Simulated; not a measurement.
CH7NSeSi, SMILES C[SiH](N)[SeH]: an atomisation energy, run with an electronic-structure code through its Python package.

The script reads `ch7nsesi.xyz`:
```text
11

C    -0.97780    0.93950   -0.22320
Si    0.15120   -0.40250    0.17990
N     1.74190    0.28050    0.50700
Se    0.36190   -1.82580   -1.58820
H    -0.65570    1.52160   -1.14620
H    -1.09290    1.69960    0.62220
H    -2.00310    0.56410   -0.44290
H    -0.29620   -1.10440    1.35790
H     1.68020    0.90020    1.40910
H     2.38750   -0.52200    0.81700
H    -1.23160   -2.10790   -1.47210
```

`tae_ch7nsesi.py`
```python
from collections import Counter

import dft as az

params = {
    "basis_set": "def2-TZVP",
    "xc": "PBE",
}


def energy(molecule, charge=0, unpaired=0):
    calc = molecule.calculation().basis(gaussian=params["basis_set"]).functional(params["xc"])
    if charge:
        calc = calc.charge(charge)
    if unpaired:
        calc = calc.spin("collinear", total=unpaired)
    report = calc.run(threads=1).report
    if report["published_state_doubts"]:
        print("  doubts:", report["published_state_doubts"])
    return report["free_energy_ev"]


def main() -> None:
    system = az.Crystal.molecule_from_extxyz("ch7nsesi.xyz")

    unpaired = {"C": 2, "Si": 2, "N": 3, "Se": 2, "H": 1}
    counts = Counter(site.symbol for site in system.cartesian_sites)
    atom_energy = {s: energy(az.Crystal.molecule().atom(s, (0, 0, 0)), 0, unpaired[s]) for s in counts}
    whole = energy(system, 0, 0)
    for s, e in atom_energy.items():
        print(f"{s:2s} x{counts[s]}  {e:14.5f} eV")
    print(f"CH7NSeSi: {whole:.5f} eV")
    split = sum(counts[s] * e for s, e in atom_energy.items()) - whole
    print(f"atomisation energy (no zero-point term): {23.060548 * split:.1f} kcal/mol, {split / sum(counts.values()):.3f} eV an atom")


if __name__ == "__main__":
    main()
```

What does it cost to take this molecule apart into atoms?

877.9 kcal/mol from the electronic energies, without the zero-point term.

The run itself:

Output of `python tae_ch7nsesi.py`:
```text
C  x1     -1028.48074 eV
Si x1     -7870.15470 eV
N  x1     -1483.89518 eV
Se x1    -65337.93669 eV
H  x7       -13.59523 eV
CH7NSeSi: -75853.70252 eV
atomisation energy (no zero-point term): 877.9 kcal/mol, 3.461 eV an atom
```

Caveats:
- Total energies depend on the basis set; only differences at equal settings carry meaning.
- The geometry is a force-field or estimated start, not a minimum of this method, and the basis set is short of its limit. All parts are taken at fixed geometry, without zero-point energy.
- This functional overbinds, so such energies come out a few per cent too high (LDA far more).
- The spin-orbit lowering of heavy atoms is left out.
- The whole script took 4.4 s on 1 thread of Intel(R) Xeon(R) 6975P-C (Granite Rapids) (shared host), peak memory 0.3 GiB.

(Lines on the test bed's own set-up are left out of the output.)
